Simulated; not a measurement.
# MnCuO2: the cost of one run

Program: an electronic-structure code. Level of theory: DFT PBE+U (U_eff = 3.9 eV on Mn 3d, 4 eV on Cu 3d), scalar-relativistic, plane waves, PAW. These are calculated values, not measurements.

### Step 1. The structure to begin with

Symmetry: C2/m, No. 12, monoclinic system. Conventional cell: a = 5.575 Å, b = 2.893 Å, c = 5.875 Å, α = 90.00°, β = 103.97°, γ = 90.00°. Around Mn (site symmetry 2/m) lie 6 O at 1.94 to 2.25 Å. Cu (site symmetry 2/m) has 2 O at 1.83 Å as nearest neighbours. O (site symmetry m) is surrounded by 1 Cu at 1.83 Å and 3 Mn at 1.94 to 2.25 Å.

Structure file:

```
CELL_PARAMETERS angstrom
2.78762 -1.44638 0.00000
2.78762 1.44638 0.00000
-1.41822 0.00000 5.70080
ATOMIC_POSITIONS crystal
Mn 0.00000 0.00000 0.00000
Cu 0.50000 0.50000 0.50000
O 0.59504 0.59504 0.82003
O 0.40496 0.40496 0.17997
```

The moments start at Mn 5.00; Cu 1.00 μB.

### Step 2. First run, at the start cell

Contents of input.yaml:

```yaml
crystal:
  lattice:
    - [2.7876207775, -1.44638316, 0.0]
    - [2.7876207775, 1.44638316, 0.0]
    - [-1.4182248592, 0.0, 5.7007968161]
  atoms:
    - { symbol: Mn, position: [0.0, 0.0, 0.0], spin: 5.0 }
    - { symbol: Cu, position: [0.5, 0.5, 0.5], spin: 1.0 }
    - { symbol: O, position: [0.59503922, 0.59503922, 0.82002781] }
    - { symbol: O, position: [0.40496078, 0.40496078, 0.17997219] }
basis:
  ecutwfc: 420
  ecutrho_ratio: 4
kpoints:
  mp_grid: { grid: [5, 5, 3] }
hamiltonian:
  xc: pbe
  hubbard:
    sites:
      - { species: Mn, l: d, u_eff: 3.9 }
      - { species: Cu, l: d, u_eff: 4.0 }
  pseudopotentials: { kind: paw, frozen_core: stored }
scf:
  occupations: { method: gaussian, width: 0.05 }
output:
  forces: true
  stress: true
  eigenvalues: true
  populations: true
  hubbard: { sites: [{ species: Mn, l: d }, { species: Cu, l: d }] }
magnetization:
  spin_polarized: true
```

Run with:

```console
> dft run input.yaml --threads 4 --pin off --max-ram 10240MiB --backend cpu --events-out ev --progress --plain --runs-dir out
```

**Question.** How long does this run take on 4 threads of AMD EPYC (Zen 3), shared host, and how much memory does it need?

About 11 s, with a peak of 0.45 GiB.
